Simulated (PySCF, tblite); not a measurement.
# C5H8BF3O: geometry, infrared bands and NMR shifts

Aim: predict the infrared bands and NMR shifts of C5H8BF3O (`C[C@H](B(F)F)C(=O)CCF`).

Programs: tblite 0.8.0 and PySCF 2.14.0, with density-fitted response routines of our own. Each step states its level of theory. These are calculated values for one molecule in the gas phase, unless marked as measured. Atoms count from 0, in the outputs and in this text.

## Step 1: The starting structure

18 atoms, charge 0, multiplicity 1; geometry from: force field or distance geometry start.

Bonds of the start (Å): C0–C1 1.53, C1–B2 1.58, B2–F3 1.46, B2–F4 1.45, C1–C5 1.51, C5–O6 1.23, C5–C7 1.52, C7–C8 1.53, C8–F9 1.38, C0–H10 1.11, C0–H11 1.12, C0–H12 1.10, C1–H13 1.12, C7–H14 1.11, C7–H15 1.10, C8–H16 1.11, C8–H17 1.12.

## Step 2: Geometry optimisation with GFN2-xTB

The job: settings as JSON, then the geometry in Å.

```
{"job": {"kind": "relax", "xc": "GFN2-xTB", "basis": "xTB"}, "charge": 0, "multiplicity": 1}
C     -1.786100    -1.009300    -0.279600
C     -1.053200     0.252000     0.175200
B     -1.890900     1.562800    -0.116800
F     -2.261000     1.912300    -1.487100
F     -2.307300     2.429100     0.971300
C      0.305400     0.338200    -0.474600
O      0.398700     0.349900    -1.696200
C      1.574200     0.431500     0.357000
C      2.394600    -0.855400     0.224800
F      3.526100    -0.753100     1.003100
H     -1.982700    -0.982100    -1.376500
H     -2.773700    -1.094400     0.249400
H     -1.200600    -1.910200    -0.031000
H     -0.925100     0.179500     1.285000
H      1.321700     0.600900     1.426200
H      2.168600     1.294600     0.018800
H      2.689200    -1.010200    -0.831000
H      1.793300    -1.729700     0.570400
```

Run with:

```
$ OMP_NUM_THREADS=1 python probes_run.py task.json out
```

One launch serves the whole session: the jobs run in the order shown.

Output:

```text
step      E/eV     max force
  0    -934.29476    4.058
  1    -934.82455    2.713
  2    -934.90064    3.839
  3    -935.07965    0.878
  4    -935.11326    0.523
  5    -935.14032    0.324
  6    -935.14319    0.184
  7    -935.14713    0.135
  8    -935.14851    0.141
  9    -935.15125    0.138
 10    -935.15291    0.088
 11    -935.15471    0.084
 12    -935.15607    0.085
 13    -935.15712    0.071
 14    -935.15784    0.059
 15    -935.15848    0.064
 16    -935.15909    0.070
 17    -935.15959    0.064
 18    -935.15999    0.050
 19    -935.16038    0.044
 20    -935.16082    0.052
 21    -935.16131    0.058
 22    -935.16179    0.052
 23    -935.16230    0.071
 24    -935.16291    0.074
 25    -935.16366    0.077
 26    -935.16447    0.088
 27    -935.16526    0.071
 28    -935.16606    0.079
 29    -935.16691    0.088
 30    -935.16784    0.083
 31    -935.16882    0.093
 32    -935.16991    0.075
 33    -935.17128    0.106
 34    -935.17307    0.124
 35    -935.17520    0.125
 36    -935.17747    0.122
 37    -935.17989    0.138
 38    -935.18171    0.247
 39    -935.18182    0.320
 40    -935.18824    0.202
 41    -935.19270    0.123
 42    -935.19769    0.449
 43    -935.20128    0.196
 44    -935.20670    0.151
 45    -935.21213    0.453
 46    -935.21562    0.154
 47    -935.21945    0.113
 48    -935.22347    0.404
 49    -935.22619    0.102
 50    -935.22804    0.088
 51    -935.23176    0.201
 52    -935.23326    0.088
 53    -935.23559    0.074
 54    -935.23755    0.089
 55    -935.23865    0.090
 56    -935.24000    0.093
 57    -935.24194    0.126
 58    -935.24360    0.233
 59    -935.24574    0.143
 60    -935.24752    0.110
 61    -935.24937    0.114
 62    -935.25027    0.108
 63    -935.25199    0.100
 64    -935.25314    0.076
 65    -935.25367    0.140
 66    -935.25436    0.081
 67    -935.25479    0.038
 68    -935.25535    0.051
 69    -935.25565    0.049
 70    -935.25615    0.057
 71    -935.25668    0.054
 72    -935.25717    0.068
 73    -935.25786    0.080
 74    -935.25862    0.074
 75    -935.25935    0.078
 76    -935.26002    0.069
 77    -935.26069    0.052
 78    -935.26144    0.045
 79    -935.26185    0.044
 80    -935.26214    0.038
 81    -935.26232    0.037
 82    -935.26251    0.041
 83    -935.26275    0.034
 84    -935.26297    0.035
 85    -935.26314    0.030
 86    -935.26327    0.027
 87    -935.26340    0.031
 88    -935.26353    0.033
 89    -935.26366    0.038
 90    -935.26381    0.029
 91    -935.26401    0.034
 92    -935.26430    0.061
 93    -935.26459    0.065
 94    -935.26482    0.082
 95    -935.26496    0.034
 96    -935.26506    0.020
 97    -935.26516    0.033
 98    -935.26528    0.049
 99    -935.26543    0.052
100    -935.26560    0.039
101    -935.26579    0.031
102    -935.26604    0.036
103    -935.26641    0.045
104    -935.26699    0.064
105    -935.26781    0.069
106    -935.26876    0.065
107    -935.26967    0.068
108    -935.27036    0.061
109    -935.27074    0.085
110    -935.27044    0.190
111    -935.27122    0.047
112    -935.27119    0.099
113    -935.27151    0.019
114    -935.27160    0.036
115    -935.27171    0.047
116    -935.27179    0.039
117    -935.27189    0.024
118    -935.27199    0.018
119    -935.27207    0.016
120    -935.27214    0.018
121    -935.27222    0.022
122    -935.27234    0.023
123    -935.27249    0.025
124    -935.27269    0.029
125    -935.27291    0.034
126    -935.27316    0.034
127    -935.27339    0.066
128    -935.27366    0.039
129    -935.27392    0.032
130    -935.27417    0.040
131    -935.27435    0.038
132    -935.27468    0.039
133    -935.27502    0.041
134    -935.27540    0.053
135    -935.27565    0.062
136    -935.27601    0.066
137    -935.27637    0.093
138    -935.27714    0.076
139    -935.27765    0.104
140    -935.27842    0.147
141    -935.28000    0.110
142    -935.28107    0.067
143    -935.28212    0.075
144    -935.28312    0.102
145    -935.28398    0.082
146    -935.28456    0.059
147    -935.28511    0.056
148    -935.28547    0.039
149    -935.28593    0.054
150    -935.28623    0.072
151    -935.28653    0.063
152    -935.28677    0.058
153    -935.28696    0.036
154    -935.28713    0.037
155    -935.28731    0.028
156    -935.28745    0.031
157    -935.28757    0.032
158    -935.28768    0.034
159    -935.28780    0.032
160    -935.28793    0.026
161    -935.28806    0.030
162    -935.28820    0.032
163    -935.28839    0.032
164    -935.28858    0.030
165    -935.28875    0.030
166    -935.28887    0.028
167    -935.28897    0.023
168    -935.28906    0.023
169    -935.28917    0.034
170    -935.28930    0.049
171    -935.28950    0.057
172    -935.28981    0.053
173    -935.29029    0.048
174    -935.29096    0.059
175    -935.29183    0.097
176    -935.29293    0.112
177    -935.29441    0.127
178    -935.29386    0.263
179    -935.29717    0.104
180    -935.29818    0.093
181    -935.30000    0.104
182    -935.30146    0.173
183    -935.30300    0.166
184    -935.30491    0.114
185    -935.30666    0.087
186    -935.30814    0.092
187    -935.30919    0.166
188    -935.31102    0.194
189    -935.31212    0.164
190    -935.31547    0.168
191    -935.31717    0.137
192    -935.31896    0.075
193    -935.31615    0.353
194    -935.32074    0.057
195    -935.32157    0.065
196    -935.31953    0.288
197    -935.32295    0.070
198    -935.32344    0.090
199    -935.32356    0.161
200    -935.32444    0.102
201    -935.32476    0.083
202    -935.32529    0.054
203    -935.32546    0.039
204    -935.32557    0.033
205    -935.32583    0.036
206    -935.32606    0.035
207    -935.32617    0.067
208    -935.32629    0.060
209    -935.32648    0.055
210    -935.32661    0.054
211    -935.32681    0.051
212    -935.32701    0.030
213    -935.32720    0.029
214    -935.32737    0.029
215    -935.32752    0.031
216    -935.32763    0.024
217    -935.32770    0.023
218    -935.32780    0.022
219    -935.32787    0.022
220    -935.32791    0.016
221    -935.32794    0.015
222    -935.32797    0.016
223    -935.32799    0.011
224    -935.32800    0.009
```

Hardware: 1 thread of Arm Neoverse V1, shared host.

Step by step: (not every step is listed)

```csv
step,energy from step 0 (eV),largest force (eV/Å)
0,0.0000,4.0579
1,-0.5298,2.7130
2,-0.6059,3.8387
3,-0.7849,0.8781
4,-0.8185,0.5231
5,-0.8456,0.3241
6,-0.8484,0.1836
7,-0.8524,0.1349
8,-0.8537,0.1411
29,-0.8722,0.0883
50,-0.9333,0.0885
71,-0.9619,0.0539
92,-0.9695,0.0612
113,-0.9768,0.0188
134,-0.9806,0.0530
155,-0.9926,0.0282
176,-0.9982,0.1120
197,-1.0282,0.0695
218,-1.0330,0.0217
219,-1.0331,0.0216
220,-1.0331,0.0156
221,-1.0332,0.0152
222,-1.0332,0.0156
223,-1.0332,0.0114
224,-1.0332,0.0092
```

Distances of close pairs at the start and the end, largest changes first:

```csv
bond,before (Å),after (Å),change (Å)
B2–F3,1.462,1.310,-0.152
B2–F4,1.452,1.318,-0.134
C0–H11,1.124,1.086,-0.037
C0–H10,1.115,1.086,-0.028
C1–H13,1.120,1.095,-0.025
C5–O6,1.225,1.202,-0.023
C8–H17,1.116,1.094,-0.022
C1–C5,1.508,1.529,+0.021
```

The final coordinates are the input of the step that follows.

## Step 3: Vibrational analysis with GFN2-xTB

The job: settings as JSON, then the geometry in Å.

```
{"job": {"kind": "ir", "xc": "GFN2-xTB", "basis": "xTB"}, "charge": 0, "multiplicity": 1}
C     -2.229700    -0.895315    -0.429024
C     -1.184440     0.068108     0.147473
B     -1.394504     1.567361    -0.345923
F     -2.315856     1.925003    -1.205655
F     -0.638685     2.556616     0.086056
C      0.224978    -0.367453    -0.255669
O      0.445415    -0.978771    -1.266745
C      1.309311     0.040537     0.714786
C      2.695506    -0.256989     0.156285
F      3.653004     0.095491     1.074265
H     -2.138373    -0.935240    -1.510719
H     -3.232691    -0.564224    -0.175219
H     -2.075689    -1.896714    -0.035039
H     -1.225947     0.057866     1.241543
H      1.171228    -0.509919     1.649584
H      1.215491     1.104404     0.942695
H      2.890328     0.319828    -0.752362
H      2.821866    -1.324271    -0.047988
```

Output:

```text
mode    cm-1     km/mol
  1      28.3      0.02
  2      42.1      0.55
  3      56.2      0.62
  4      76.6     12.53
  5     125.6      0.81
  6     139.5      6.69
  7     152.2      0.59
  8     190.4      1.95
  9     261.2      9.33
 10     291.5      0.19
 11     379.3      9.91
 12     401.5     16.65
 13     466.7     33.45
 14     482.2      2.88
 15     566.2     18.55
 16     671.5     22.50
 17     733.2      6.23
 18     801.4     21.42
 19     876.7     49.17
 20     998.6     24.04
 21    1001.3     23.76
 22    1009.1     91.24
 23    1058.3     31.66
 24    1074.5     28.57
 25    1089.6     52.86
 26    1114.7     20.12
 27    1146.6     66.20
 28    1169.3     39.85
 29    1222.2    298.93
 30    1241.4     26.22
 31    1264.4     61.22
 32    1294.7     94.27
 33    1305.3    424.01
 34    1336.4     38.35
 35    1409.9      4.51
 36    1429.9     15.14
 37    1451.1      0.44
 38    1484.3      7.80
 39    1490.8     11.48
 40    1773.7    309.49
 41    2935.7     15.39
 42    2957.0      4.72
 43    2966.2     11.41
 44    2971.8     23.93
 45    2993.5      7.29
 46    3044.9     19.74
 47    3053.1     21.86
 48    3063.5      8.52
```

Hardware: 1 thread of Arm Neoverse V1, shared host.

The strongest bands and the atoms that carry them (share of the mass-weighted mode):

```csv
cm⁻¹,km/mol,atoms
1009,91.2,"C5 23 %, C7 17 %, H15 16 %, C8 14 %"
1090,52.9,"C8 30 %, C7 29 %, C5 11 %, H15 11 %"
1147,66.2,"H13 16 %, C1 13 %, H17 12 %, C8 10 %"
1222,298.9,"B2 44 %, H13 18 %, F4 13 %"
1264,61.2,"H15 23 %, H16 19 %, C7 19 %, H14 12 %"
1295,94.3,"H13 29 %, C1 23 %, B2 19 %"
1305,424.0,"B2 70 %, F3 17 %"
1774,309.5,"C5 61 %, O6 38 %"
```

## Step 4: Shielding tensors: PBE0/pcSseg-1

Same as in step 3 but for these lines:

```diff
@@ -1,2 +1,2 @@
-{"job": {"kind": "ir", "xc": "GFN2-xTB", "basis": "xTB"}, "charge": 0, "multiplicity": 1}
+{"job": {"kind": "nmr", "xc": "PBE0", "basis": "pcSseg-1"}, "charge": 0, "multiplicity": 1}
 C     -2.229700    -0.895315    -0.429024
```

Method: GIAO PBE0/pcSseg-1 NMR shielding, non-relativistic, gas phase.

Output:

```text
coarse grid: 15824 points
cycle   1  E = -594.1084173521  dE =  1.303e+00  |g| = 1.054e+00  |ddm| = 3.699e+00
cycle   2  E = -593.6363881422  dE =  4.720e-01  |g| = 1.932e+00  |ddm| = 2.544e+00
cycle   3  E = -594.2926268489  dE = -6.562e-01  |g| = 2.833e-01  |ddm| = 2.005e+00
cycle   4  E = -594.3074174903  dE = -1.479e-02  |g| = 7.770e-02  |ddm| = 2.551e-01
cycle   5  E = -594.3082850293  dE = -8.675e-04  |g| = 2.115e-02  |ddm| = 5.999e-02
cycle   6  E = -594.3083742056  dE = -8.918e-05  |g| = 5.608e-03  |ddm| = 1.902e-02
cycle   7  E = -594.3083801980  dE = -5.992e-06  |g| = 1.204e-03  |ddm| = 5.038e-03
final grid: 156248 points
cycle   8  E = -594.3933741127  dE = -6.690e-05  |g| = 1.338e-02  |ddm| = 3.071e-02
cycle   9  E = -594.3932990396  dE =  7.507e-05  |g| = 2.418e-02  |ddm| = 2.788e-02
cycle  10  E = -594.3934082411  dE = -1.092e-04  |g| = 2.960e-03  |ddm| = 1.950e-02
cycle  11  E = -594.3934099747  dE = -1.734e-06  |g| = 3.409e-04  |ddm| = 2.278e-03
cycle  12  E = -594.3934099876  dE = -1.291e-08  |g| = 1.861e-04  |ddm| = 3.716e-04
cycle  13  E = -594.3934099927  dE = -5.089e-09  |g| = 2.479e-05  |ddm| = 1.375e-04
cycle  14  E = -594.3934099928  dE = -1.155e-10  |g| = 8.671e-06  |ddm| = 2.793e-05
converged SCF energy = -594.3934099928

GIAO shielding tensors (ppm)
atom      isotropic    diamagn.    paramagn.     s11        s22        s33       span
  0 C      175.651     244.739     -69.087    168.486    172.914    185.553     17.067
  1 C      143.854     258.367    -114.513    114.533    142.313    174.717     60.184
  2 B       74.761     194.339    -119.578     56.143     80.289     87.851     31.708
  3 F      240.359     465.858    -225.499     60.879    286.434    373.764    312.885
  4 F      240.272     470.434    -230.162     61.037    289.600    370.179    309.143
  5 C      -24.690     253.785    -278.475   -106.562    -62.830     95.322    201.885
  6 O     -317.029     402.413    -719.442   -917.668   -417.701    384.282   1301.950
  7 C      137.860     254.336    -116.476    113.892    121.102    178.586     64.693
  8 C      103.992     242.655    -138.663     65.138     80.578    166.259    101.122
  9 F      436.367     467.077     -30.709    400.336    444.194    464.571     64.235
 10 H       29.769      30.049      -0.280     26.292     27.611     35.403      9.110
 11 H       30.715      28.291       2.425     26.251     28.544     37.351     11.101
 12 H       30.826      29.575       1.250     26.089     28.709     37.679     11.590
 13 H       28.944      34.275      -5.331     25.109     29.726     31.998      6.889
 14 H       28.860      31.701      -2.840     25.728     29.971     30.882      5.154
 15 H       28.127      32.302      -4.175     24.314     28.078     31.990      7.676
 16 H       26.799      29.076      -2.277     22.701     28.171     29.525      6.825
 17 H       26.590      28.871      -2.281     21.831     27.916     30.022      8.191
```

Wall time 43 s (1 thread of Arm Neoverse V1, shared host); peak memory 0.94 GiB.

The references, computed at this level on geometries of the same kind, shield at (ppm): 1H TMS 31.72, 13C TMS 186.9, 19F CFCl3 170.9, 17O H2O 336.1, 11B BF3·OEt2 100.1. Their shielding less the atom's gives the shift. The references are single molecules in the gas phase, so shifts against H2O, NH3, PH3, H3PO4 or CFCl3 are not on the usual liquid scales and can be off by tens of ppm. Atoms listed in one row are averaged.

```csv
atoms,environment,σ (ppm),δ (ppm),δ scaled to CDCl3
C5,ketone carbonyl carbon,-24.7,211.6,204.6
C8,sp3 CH2 bonded to F,104.0,82.9,79.0
C7,sp3 CH2 α to a carbonyl,137.9,49.1,46.0
C1,"sp3 CH bonded to B, α to a carbonyl",143.9,43.1,40.1
C0,methyl carbon,175.7,11.3,9.1
H17,hydrogen on an sp3 CH2 bonded to F,26.59,5.13,4.94
H16,hydrogen on an sp3 CH2 bonded to F,26.80,4.92,4.74
H15,hydrogen on an sp3 CH2 α to a carbonyl,28.13,3.59,3.49
H14,hydrogen on an sp3 CH2 α to a carbonyl,28.86,2.86,2.80
H13,"hydrogen on an sp3 CH bonded to B, α to a carbonyl",28.94,2.77,2.72
"H10, H11, H12",hydrogen on a methyl carbon,30.44,1.28,1.31
B2,"boron bonded to C, 2 F",74.8,25.3,–
"F3, F4",fluorine bonded to B,240.3,-69.4,–
F9,fluorine on an sp3 carbon,436.4,-265.4,–
O6,ketone oxygen,-317.0,653.1,–
```

The scaled column applies a straight-line fit of computed shieldings to shifts measured in CDCl3, and one for carbons that bear F (root-mean-square error 0.16 ppm for H, 1.9 ppm for C).

The run also stored atomic charges by several schemes (e):

```csv
atoms,Mulliken,IAO,Hirshfeld,ESP fit
C0,-0.19,-0.41,-0.12,-0.36
C1,-0.54,-0.34,-0.11,-0.04
B2,0.81,0.74,0.33,0.65
"F3, F4",-0.28,-0.30,-0.13,-0.28
C5,0.18,0.40,0.18,0.54
O6,-0.35,-0.41,-0.21,-0.50
C7,-0.30,-0.34,-0.09,-0.21
C8,0.21,0.05,0.02,0.26
F9,-0.34,-0.33,-0.13,-0.28
```

Mayer bond orders: C0–C1 1.04, C1–B2 0.90, B2–F3 1.15, B2–F4 1.11, C1–C5 0.93, C5–O6 2.03, C5–C7 0.94, C7–C8 1.05, C8–F9 0.89.

## Step 5: Results

| quantity | value |
| --- | --- |
| strongest single infrared mode (GFN2-xTB) | 1305 cm⁻¹, 424 km/mol |
| zero-point energy (GFN2-xTB) | 81.6 kcal/mol |
| 13C shifts against TMS (PBE0/pcSseg-1) | 211.6, 82.9, 49.1, 43.1, 11.3 ppm |
| 1H shifts against TMS (PBE0/pcSseg-1, means over atoms taken as alike) | 5.13, 4.92, 3.59, 2.86, 2.77, 1.28 ppm |
| 11B shifts against BF3·OEt2 (PBE0/pcSseg-1) | 25.3 ppm |
| 19F shifts against CFCl3 (PBE0/pcSseg-1, means over atoms taken as alike) | -69.4, -265.4 ppm |
| 17O shifts against H2O (PBE0/pcSseg-1) | 653.1 ppm |

What this shows: Relaxing lowered the energy by 1.033 eV in 224 steps; the close pair that moved most is B2–F3, from 1.462 to 1.310 Å. All 48 modes are real, so the xTB geometry is a minimum. The strongest single mode, at 1305 cm⁻¹, moves mainly B2. GFN2-xTB is a fitted tight-binding method: band positions and strengths are rough. Its intensities can rank the bands wrongly. C5 (ketone carbonyl carbon) lies farthest downfield among carbon, at 211.6 ppm; the double bond to the heteroatom, with no lone-pair donor beside it, deshields it most. At PBE0/pcSseg-1: The widest tensor belongs to O6: span 1302 ppm, with a paramagnetic part of -719 ppm.
